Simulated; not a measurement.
# Manganese, dhcp under revPBE: ground state and equation of state, part 2 of 3

The plan for manganese in the dhcp structure: relax it, solve it on a dense k-mesh, then scale the cell to 7 volumes from 88 to 112 % of the relaxed one and try a fit of the equation of state. The start is antiferromagnetic (alternate layers). The k-meshes are 14×14×4 for the relaxation; 19×19×5 for the dense run; 16×16×5 for the volumes.

DFT, revPBE, plane waves (420 eV) with PAW, scalar-relativistic.

## (5) The cell scaled to 92 % of its volume

input.yaml

```yaml
crystal:
  lattice:
    - [2.4324735716, 0.0, 0.0]
    - [-1.2162367858, 2.1065839071, 0.0]
    - [0.0, 0.0, 7.8891851505]
  atoms:
    - { symbol: Mn, position: [1.0, 1.0, 0.0], spin: 0.802 }
    - { symbol: Mn, position: [1.0, 1.0, 0.5], spin: 0.802 }
    - { symbol: Mn, position: [0.3333333333, 0.6666666667, 0.25], spin: -0.714 }
    - { symbol: Mn, position: [0.6666666667, 0.3333333333, 0.75], spin: -0.714 }
hamiltonian:
  xc: revpbe
  pseudopotentials:
    kind: paw
    paw:
      Mn: "pseudopotentials/Mn.paw"
basis:
  ecutwfc: 420
  fft_grid_basis: typed
kpoints:
  mp_grid: { grid: [16, 16, 5], shift: [0, 0, 0] }
magnetization:
  spin_polarized: true
scf:
  occupations: { method: fermi_dirac, width: 0.05 }
  lower_state_search: "off"
output:
  stress: true
```

Log, shortened:

```text
Warning: RAYON_NUM_THREADS=2 ignored (pool sized by the plan → 2); use --threads N
[...]
Pseudopotentials: kind: paw
Pseudopotential: Mn, paw, valence charge 15, recommended cutoff 420 eV (normal), <dir>
Functional definition: revPBE
[...]
Crystal: 4 atoms, lattice volume = 40.426 Å³
Basis set: ecut = 420 eV, 753 PW (Γ)
Bands: 38, of which v1, the nominal top of the filled ones, is band 30 counted from 1 (29 counted from 0)
Symmetry: 24 space group operations
Space group: P63/mmc (ITA 194), of the structure as read, at distance tolerance 3.4e-5 Å
[...]
WARN: the starting moments were not kept: the SCF closed with an absolute magnetisation of 3.3e-5 μB, where they sum to 3.032 μB in size (4 sites). That is at most 0.1 of that sum. Measured as dr2_m measures the in/out step, that magnetisation stands 3.9e-10 eV from none, at or under the [...]
Spin contamination: 0.0000 ħ² per cell (⟨S²⟩ above its minimum at these occupations)
Per-site moments (μB) at R_I (Å): [(7.712225718245713e-6, 0.9987494663900262), (7.712225718106337e-6, 0.9987494663900259), (-8.114162843441177e-6, 0.9987494663900262), (-8.114162843561068e-6, 0.9987494663900259)]
Free energy (F): -15608.055439 eV
[...]
E sigma→0 (E₀):  -15608.036551 eV
Entropy (-TS):   -0.037777 eV (-9.444 meV/atom)
Fermi energy:    21.855352 eV
[...]
--- Stress (GPa, compression-positive) ---
       23.320026       0.000000       0.000000
        0.000000      23.320026       0.000000
        0.000000       0.000000      21.759963
  P = ⅓ Tr σ = 22.8000 GPa (228.000 kbar)
```

It took 26 s on 2 threads of Arm Neoverse V2, shared host; peak memory 0.43 GiB.

## (6) The cell scaled to 96 % of its volume

input.yaml, as its differences from that of step 5:

```diff
@@ -2,5 +2,5 @@
   lattice:
-    - [2.4324735716, 0.0, 0.0]
-    - [-1.2162367858, 2.1065839071, 0.0]
-    - [0.0, 0.0, 7.8891851505]
+    - [2.4672278896, 0.0, 0.0]
+    - [-1.2336139448, 2.1366820293, 0.0]
+    - [0.0, 0.0, 8.0019030243]
   atoms:
@@ -28 +28,5 @@
   stress: true
+  write_density: true
+  write_potential: true
+  elf: true
+  volumetric_format: npy
```

Log:

```text
Warning: RAYON_NUM_THREADS=2 ignored (pool sized by the plan → 2); use --threads N
Engine: dft, aarch64-unknown-linux-gnu
Pseudopotentials: kind: paw
Pseudopotential: Mn, paw, valence charge 15, recommended cutoff 420 eV (normal), <dir>
Functional definition: revPBE
  parameter kappa = 1.245
  parameter beta = 0.06672455060314922
  exchange = pbe_x(kappa = kappa, mu = beta*pi^2/3)
  correlation = pbe_c(beta = beta)
Crystal: 4 atoms, lattice volume = 42.183 Å³
Basis set: ecut = 420 eV, 789 PW (Γ)
Bands: 38, of which v1, the nominal top of the filled ones, is band 30 counted from 1 (29 counted from 0)
Symmetry: 24 space group operations
Space group: P63/mmc (ITA 194), of the structure as read, at distance tolerance 3.5e-5 Å
Magnetic group: BNS 194.263 (UNI 1493), of the structure as read, at distance tolerance 3.5e-5 Å
k-points: 90 of 1280
Non-local potential: Mn, projectors of the file, l = 0: 3, l = 1: 2, l = 2: 3, l = 3: 1
PAW form: soft (Blöchl's): semilocal exchange-correlation on the pseudo side does not see the compensation charge
PAW frozen core: Mn, regenerated for the run's functional, and the local potential with it (the file was generated under x = pbe(κ = 0.804, μ = 0.2195149727645171), c = pbe(β = 0.06672455060314922))
PAW one-centre angular grid: Mn, 590 points (default); XC on 64 Gauss nodes
Initial density: superposition of atomic densities (chi_scale 0.1, normalization cell)
Starting moments: Σ|m| = 3.032 μB on 4 of 4 sites
Initial wavefunctions: pseudopotential atomic-orbital guess
Functional: x = revpbe(κ = 1.245, μ = 0.2195149727645171), c = pbe(β = 0.06672455060314922)
SCF iter   1: F=—  HF=-15609.411562 eV  |F-HF|=—  |Δ(HF+E_count)|=         —  Δρ=6.90e-2 (↑6.90e-2 ↓6.72e-2)  dr2=4.75e0  dr2_m=2.32e-1  M=0.102 μB ∫|m|=2.098 μB  β_m=0.30  ethr=3.10e-3  ⟨swp⟩=4.0  Hψ=21123  notcnv=0
preconditioner: auto → none  [metal: Δε(μ)=0.003 eV  Ē_g=4.275 eV  σ=0.050 eV  W_gap=0.02  n_scr=6 (ndim 8)  ℏωp=30.3 eV  f_vac=0.000  D(μ)=4.95/eV (n_scr^D=64)  sad-step TF]
SCF iter   2: F=—  HF=-15608.421647 eV  |F-HF|=—  |Δ(HF+E_count)|=   9.90e-1  Δρ=3.31e-2 (↑3.31e-2 ↓2.83e-2)  dr2=9.32e-1  dr2_m=8.74e-2  M=0.076 μB ∫|m|=2.171 μB  β_m=0.30  ethr=3.10e-3  ⟨swp⟩=2.9  Hψ=12208  notcnv=0  defer=156
SCF iter   3: F=—  HF=-15608.294674 eV  |F-HF|=—  |Δ(HF+E_count)|=   1.27e-1  Δρ=4.49e-2 (↑2.97e-2 ↓4.49e-2)  dr2=2.97e0  dr2_m=3.29e-2  M=0.110 μB ∫|m|=2.214 μB  β_m=0.30  ethr=1.55e-3  ⟨swp⟩=2.7  Hψ=10790  notcnv=0  defer=153
SCF iter   4: F=—  HF=-15608.207029 eV  |F-HF|=—  |Δ(HF+E_count)|=   8.76e-2  Δρ=1.79e-2 (↑1.79e-2 ↓9.87e-3)  dr2=2.61e-1  dr2_m=2.15e-2  M=0.061 μB ∫|m|=2.200 μB  β_m=0.30  ethr=1.55e-3  ⟨swp⟩=2.2  Hψ=9240  notcnv=0  defer=136
SCF iter   5: F=—  HF=-15608.210028 eV  |F-HF|=—  |Δ(HF+E_count)|=   3.00e-3  Δρ=6.73e-3 (↑4.94e-3 ↓6.73e-3)  dr2=2.86e-3  dr2_m=1.29e-2  M=0.079 μB ∫|m|=2.183 μB  β_m=0.30  ethr=4.34e-4  ⟨swp⟩=3.0  Hψ=11309  notcnv=0  defer=136
SCF iter   6: F=—  HF=-15608.215335 eV  |F-HF|=—  |Δ(HF+E_count)|=   5.31e-3  Δρ=4.79e-3 (↑4.79e-3 ↓4.78e-3)  dr2=1.14e-3  dr2_m=8.42e-3  M=0.079 μB ∫|m|=2.167 μB  β_m=0.30  ethr=4.76e-6  ⟨swp⟩=2.0  Hψ=9658  notcnv=0  defer=136
SCF iter   7: F=—  HF=-15608.219213 eV  |F-HF|=—  |Δ(HF+E_count)|=   3.88e-3  Δρ=3.90e-3 (↑3.90e-3 ↓3.90e-3)  dr2=2.40e-4  dr2_m=5.81e-3  M=0.082 μB ∫|m|=2.149 μB  β_m=0.30  ethr=1.90e-6  ⟨swp⟩=2.4  Hψ=10874  notcnv=0  defer=136
SCF iter   8: F=—  HF=-15608.220751 eV  |F-HF|=—  |Δ(HF+E_count)|=   1.54e-3  Δρ=3.28e-3 (↑3.28e-3 ↓3.22e-3)  dr2=9.33e-6  dr2_m=4.08e-3  M=0.085 μB ∫|m|=2.133 μB  β_m=0.30  ethr=4.00e-7  ⟨swp⟩=2.0  Hψ=11795  notcnv=0  defer=136
SCF iter   9: F=—  HF=-15608.221522 eV  |F-HF|=—  |Δ(HF+E_count)|=   7.71e-4  Δρ=2.78e-3 (↑2.74e-3 ↓2.78e-3)  dr2=1.87e-5  dr2_m=2.94e-3  M=0.089 μB ∫|m|=2.119 μB  β_m=0.30  ethr=1.55e-8  ⟨swp⟩=2.0  Hψ=12409  notcnv=0  defer=136
Mixer restart at iter 9: flushing history
spin-set hold released at iteration 9 (site moments contracting): the magnetisation degrees of freedom join the quasi-Newton model from the next iteration; the mixer history was flushed
SCF iter  10: F=—  HF=-15608.222100 eV  |F-HF|=—  |Δ(HF+E_count)|=   5.78e-4  Δρ=2.50e-3 (↑2.50e-3 ↓2.24e-3)  dr2=6.64e-5  dr2_m=2.17e-3  M=0.092 μB ∫|m|=2.105 μB  β_m=0.44  ethr=1.55e-8  ⟨swp⟩=2.0  Hψ=12294  notcnv=0  defer=136
SCF iter  11: F=—  HF=-15608.231923 eV  |F-HF|=—  |Δ(HF+E_count)|=   9.82e-3  Δρ=1.20e-2 (↑9.43e-3 ↓1.20e-2)  dr2=2.57e-1  dr2_m=1.08e-3  M=0.118 μB ∫|m|=2.050 μB  β_m=0.18  ethr=1.55e-8  ⟨swp⟩=3.7  Hψ=18451  notcnv=0  defer=136  recentre
SCF iter  12: F=—  HF=-15608.223104 eV  |F-HF|=—  |Δ(HF+E_count)|=   8.82e-3  Δρ=1.61e-3 (↑1.61e-3 ↓1.16e-3)  dr2=1.39e-4  dr2_m=7.37e-4  M=0.103 μB ∫|m|=2.060 μB  β_m=0.50  ethr=1.55e-8  ⟨swp⟩=3.4  Hψ=16452  notcnv=0  defer=136
SCF iter  13: F=—  HF=-15608.223512 eV  |F-HF|=—  |Δ(HF+E_count)|=   4.08e-4  Δρ=7.79e-4 (↑7.79e-4 ↓6.24e-4)  dr2=2.32e-5  dr2_m=1.88e-4  M=0.123 μB ∫|m|=1.977 μB  β_m=0.75  ethr=1.55e-8  ⟨swp⟩=2.7  Hψ=13609  notcnv=0  defer=132
SCF iter  14: F=—  HF=-15608.223905 eV  |F-HF|=—  |Δ(HF+E_count)|=   3.93e-4  Δρ=5.68e-4 (↑5.22e-4 ↓5.68e-4)  dr2=1.11e-6  dr2_m=1.14e-4  M=0.144 μB ∫|m|=1.862 μB  β_m=0.87  ethr=1.55e-8  ⟨swp⟩=3.0  Hψ=14046  notcnv=0  defer=132
SCF iter  15: F=—  HF=-15608.224111 eV  |F-HF|=—  |Δ(HF+E_count)|=   2.05e-4  Δρ=6.29e-4 (↑6.29e-4 ↓4.16e-4)  dr2=2.63e-5  dr2_m=1.02e-4  M=0.142 μB ∫|m|=1.804 μB  β_m=0.94  ethr=1.84e-9  ⟨swp⟩=3.0  Hψ=15234  notcnv=0  defer=132
SCF iter  16: F=—  HF=-15608.224350 eV  |F-HF|=—  |Δ(HF+E_count)|=   2.40e-4  Δρ=6.90e-4 (↑4.90e-4 ↓6.90e-4)  dr2=2.55e-4  dr2_m=6.06e-5  M=0.138 μB ∫|m|=1.726 μB  β_m=0.26  ethr=1.84e-9  ⟨swp⟩=3.1  Hψ=17618  notcnv=0  defer=130
SCF iter  17: F=—  HF=-15608.224375 eV  |F-HF|=—  |Δ(HF+E_count)|=   2.41e-5  Δρ=3.98e-4 (↑3.98e-4 ↓3.44e-4)  dr2=1.59e-5  dr2_m=4.87e-5  M=0.131 μB ∫|m|=1.683 μB  β_m=0.98  ethr=1.84e-9  ⟨swp⟩=3.0  Hψ=16129  notcnv=0  defer=130
SCF iter  18: F=—  HF=-15608.224527 eV  |F-HF|=—  |Δ(HF+E_count)|=   1.52e-4  Δρ=4.77e-4 (↑4.77e-4 ↓2.08e-4)  dr2=1.00e-4  dr2_m=3.62e-5  M=0.126 μB ∫|m|=1.603 μB  β_m=0.31  ethr=1.84e-9  ⟨swp⟩=3.0  Hψ=15000  notcnv=0  defer=130
SCF iter  19: F=—  HF=-15608.224601 eV  |F-HF|=—  |Δ(HF+E_count)|=   7.36e-5  Δρ=2.02e-4 (↑1.19e-4 ↓2.02e-4)  dr2=6.07e-6  dr2_m=9.48e-6  M=0.115 μB ∫|m|=1.540 μB  β_m=0.67  ethr=1.84e-9  ⟨swp⟩=3.0  Hψ=15125  notcnv=0  defer=130
SCF iter  20: F=—  HF=-15608.224706 eV  |F-HF|=—  |Δ(HF+E_count)|=   1.06e-4  Δρ=2.21e-4 (↑2.21e-4 ↓8.29e-5)  dr2=4.24e-5  dr2_m=2.68e-6  M=0.105 μB ∫|m|=1.401 μB  β_m=0.40  ethr=1.84e-9  ⟨swp⟩=3.5  Hψ=17550  notcnv=0  defer=130  recentre
SCF iter  21: F=—  HF=-15608.224692 eV  |F-HF|=—  |Δ(HF+E_count)|=   1.41e-5  Δρ=1.16e-4 (↑6.80e-5 ↓1.16e-4)  dr2=1.34e-6  dr2_m=3.16e-6  M=0.107 μB ∫|m|=1.425 μB  β_m=0.47  ethr=1.84e-9  ⟨swp⟩=2.6  Hψ=13088  notcnv=0  defer=130
SCF iter  22: F=—  HF=-15608.224734 eV  |F-HF|=—  |Δ(HF+E_count)|=   4.19e-5  Δρ=7.46e-5 (↑7.46e-5 ↓2.91e-5)  dr2=1.47e-6  dr2_m=9.56e-7  M=0.098 μB ∫|m|=1.307 μB  β_m=0.75  ethr=1.84e-9  ⟨swp⟩=3.3  Hψ=16907  notcnv=0  defer=130
SCF iter  23: F=—  HF=-15608.224738 eV  |F-HF|=—  |Δ(HF+E_count)|=   3.97e-6  Δρ=4.86e-5 (↑4.86e-5 ↓4.38e-5)  dr2=2.50e-6  dr2_m=4.37e-7  M=0.089 μB ∫|m|=1.177 μB  β_m=0.87  ethr=1.84e-9  ⟨swp⟩=3.3  Hψ=17854  notcnv=0  defer=130
SCF iter  24: F=—  HF=-15608.224735 eV  |F-HF|=—  |Δ(HF+E_count)|=   3.35e-6  Δρ=6.58e-5 (↑6.58e-5 ↓4.30e-5)  dr2=6.38e-6  dr2_m=3.49e-7  M=0.088 μB ∫|m|=1.140 μB  β_m=0.70  ethr=1.84e-9  ⟨swp⟩=2.9  Hψ=13624  notcnv=0  defer=130
SCF iter  25: F=—  HF=-15608.224737 eV  |F-HF|=—  |Δ(HF+E_count)|=   2.30e-6  Δρ=4.75e-5 (↑4.75e-5 ↓1.29e-5)  dr2=1.07e-6  dr2_m=2.48e-7  M=0.089 μB ∫|m|=1.158 μB  β_m=0.59  ethr=1.84e-9  ⟨swp⟩=2.3  Hψ=12460  notcnv=0  defer=131
SCF iter  26: F=—  HF=-15608.224739 eV  |F-HF|=—  |Δ(HF+E_count)|=   2.25e-6  Δρ=1.80e-5 (↑1.80e-5 ↓1.64e-5)  dr2=5.67e-9  dr2_m=1.10e-7  M=0.091 μB ∫|m|=1.180 μB  β_m=0.79  ethr=1.67e-10  ⟨swp⟩=9.3  Hψ=50402  notcnv=0
iter 27 did not close the SCF: its close was put off for a magnetic moment that had not settled (scf_convergence_deferred on its scf_iter line)
SCF iter  27: F=-15608.224741 eV  HF=-15608.224741 eV  |F-HF|=8.16e-9  |Δ(HF+E_count)|=   2.03e-6  Δρ=7.66e-6 (↑7.66e-6 ↓4.12e-6)  dr2=1.48e-8  dr2_m=1.11e-8  M=0.094 μB ∫|m|=1.215 μB  β_m=0.90  ethr=9.45e-12  ⟨swp⟩=10.6  Hψ=59234  notcnv=0
SCF iter  28: F=-15608.224741 eV  HF=-15608.224741 eV  |F-HF|=2.13e-8  |Δ(HF+E_count)|=   1.48e-7  Δρ=4.32e-6 (↑4.32e-6 ↓3.16e-6)  dr2=2.23e-8  dr2_m=3.19e-10  M=0.095 μB ∫|m|=1.229 μB  ethr=9.45e-12  ⟨swp⟩=5.9  Hψ=45594  notcnv=0
SCF 1 converged in 28 iterations: F = -15608.224741 eV  dr2 = 2.23e-8
SCF converged after 28 iterations
Magnetization: 0.0945 μB (30.0473 up, 29.9527 down)
Absolute magnetization: 1.2289 μB (∫|ρ↑−ρ↓|, with the PAW one-centre terms)
Spin contamination: 0.1486 ħ² per cell (⟨S²⟩ above its minimum at these occupations)
Per-site moments (μB) at R_I (Å): [(0.31734587300023515, 1.0130192438346983), (0.317345873000235, 1.0130192438346983), (-0.27042787464138385, 1.0130192438346983), (-0.27042787464138374, 1.0130192438346983)]
Free energy (F): -15608.224741 eV
Harris-Foulkes:  -15608.224741 eV  (|F-HF|=2.13e-8)
Internal energy: -15608.183928 eV  (E = F + TS)
E sigma→0 (E₀):  -15608.204335 eV
Entropy (-TS):   -0.040813 eV (-10.203 meV/atom)
Fermi energy:    20.801101 eV
--- Per-component energies (eV) ---
  E_band       = -600.290610
  E_kinetic    = 1236.387833
  E_local      = -6165.253673  (includes V_loc(G=0)·N_el)
  E_nonlocal   = 942.446999
  E_hartree    = 2575.100808
  E_xc         = -464.576353
  E_vxc        = -595.014977  (∫ρ·V_xc dr)
  E_paw        = -5197.919083  (= ΣΔE_a)
  E_vpaw       = -1169.056294  (= ΣTr[D̂ρ^β])
  E_aug_tail   = -0.000035  (compensation charges beyond the density's cutoff)
  E_ewald      = -8534.228298
  E_core_change = -0.142127  (= ΣΔE_core)
  E_smearing   = -0.040813  (= −TS)
  E_closure    = -0.000000  (closes the sum)
  Σ components = -15608.224741   (vs F -15608.224741, Δ=0.00e0)
--- Stress (GPa, compression-positive) ---
        9.542169      -0.000000       0.000000
       -0.000000       9.542169       0.000000
        0.000000       0.000000       8.183987
  P = ⅓ Tr σ = 9.0894 GPa (90.894 kbar)
--- Band table (eV; the first three rows and the last of 180) ---
  k-point 0 ↑: bands = ["-58.6446", "-58.6224", "-58.3163", "-58.2932", "-27.6170", "-27.3372", "-27.0291", "-26.9812", "-26.9812", "-26.9717", "-26.9717", "-26.7364", "-26.6684", "-26.6684", "-26.6585", "-26.6585", "12.4078", "14.6945", "14.7869", "16.1964", "19.0634", "19.1888", "19.5508", "19.5508", "19.5960", "19.5960", "19.7385", "20.0175", "20.0175", "20.1254", "20.1254", "20.9587", "20.9587", "21.4042", "21.7307", "21.7307", "21.8340", "21.8340"]
  k-point 1 ↑: bands = ["-58.6426", "-58.6247", "-58.3139", "-58.2953", "-27.5987", "-27.3825", "-26.9826", "-26.9803", "-26.9803", "-26.9726", "-26.9726", "-26.7559", "-26.6675", "-26.6675", "-26.6594", "-26.6594", "12.5169", "14.0077", "15.4161", "16.1813", "19.1670", "19.2931", "19.5770", "19.5770", "19.6183", "19.6183", "19.6920", "19.9820", "19.9820", "20.0657", "20.0657", "21.0365", "21.0365", "21.1013", "21.5874", "21.5874", "21.9962", "21.9962"]
  k-point 2 ↑: bands = ["-58.6373", "-58.6304", "-58.3079", "-58.3008", "-27.5464", "-27.4681", "-26.9780", "-26.9780", "-26.9750", "-26.9750", "-26.8938", "-26.8115", "-26.6649", "-26.6649", "-26.6619", "-26.6619", "12.8376", "13.3487", "15.8824", "16.1064", "19.3777", "19.5626", "19.6377", "19.6377", "19.6598", "19.6598", "19.6989", "19.9221", "19.9221", "19.9566", "19.9566", "20.4032", "21.2096", "21.2096", "21.4031", "21.4031", "22.2143", "22.2143"]
  k-point 89 ↓: bands = ["-58.4972", "-58.4971", "-58.1454", "-58.1454", "-27.4432", "-27.4270", "-27.4004", "-27.3865", "-27.3232", "-27.3150", "-27.0781", "-27.0613", "-26.9562", "-26.9517", "-26.7932", "-26.7657", "17.3667", "17.3764", "17.7348", "17.7639", "17.9506", "17.9571", "17.9895", "18.0820", "19.0917", "19.1296", "19.2508", "19.3655", "20.7300", "20.7644", "21.4058", "21.4637", "22.3163", "22.4204", "22.5695", "22.5736", "27.1030", "27.3428"]
```

It took 23 s on 2 threads of Arm Neoverse V2, shared host; peak memory 0.46 GiB.

Density in a lattice plane of the grid's cell (edges 2.47 and 8.00 Å, at 0.000 of the third edge), which holds Mn. It is the smooth density of the valence electrons, not physical close to the nuclei.

Values in e/Å³, 12 rows by 6 columns:
```
 3.01  1.40  0.43  0.32  0.43  1.40
 0.35  0.36  0.41  0.47  0.41  0.36
 0.35  0.42  0.97  1.77  0.97  0.42
 0.35  0.36  0.41  0.48  0.41  0.36
 2.73  1.30  0.42  0.32  0.42  1.30
26.78 10.65  1.08  0.39  1.08 10.65
 2.73  1.30  0.42  0.32  0.42  1.30
 0.35  0.36  0.41  0.48  0.41  0.36
 0.35  0.42  0.97  1.77  0.97  0.42
 0.35  0.36  0.41  0.47  0.41  0.36
 3.01  1.40  0.43  0.32  0.43  1.40
28.27 11.24  1.12  0.40  1.12 11.24
```
Columns run along the first of these edges and rows up along the second, over one cell in 6 and 12 even steps from the bottom left corner. Atoms in the plane (fractional): Mn at (0.00, 0.00), Mn at (0.00, 0.50).

Spin density (up less down) in a lattice plane of the grid's cell (edges 2.47 and 8.00 Å, at 0.000 of the third edge), which holds Mn.

Values in e/Å³, 12 rows by 6 columns:
```
 0.05  0.05  0.01  0.00  0.01  0.05
 0.00  0.00 -0.01 -0.02 -0.01  0.00
 0.00  0.00 -0.01 -0.02 -0.01  0.00
 0.00  0.00 -0.01 -0.02 -0.01  0.00
 0.04  0.05  0.01  0.00  0.01  0.05
 0.66  0.20  0.01  0.00  0.01  0.20
 0.04  0.05  0.01  0.00  0.01  0.05
 0.00  0.00 -0.01 -0.02 -0.01  0.00
 0.00  0.00 -0.01 -0.02 -0.01  0.00
 0.00  0.00 -0.01 -0.02 -0.01  0.00
 0.05  0.05  0.01  0.00  0.01  0.05
 0.69  0.19  0.01  0.00  0.01  0.19
```
Columns run along the first of these edges and rows up along the second, over one cell in 6 and 12 even steps from the bottom left corner. Atoms in the plane (fractional): Mn at (0.00, 0.00), Mn at (0.00, 0.50).

(Part 2 of 3 ends here.)
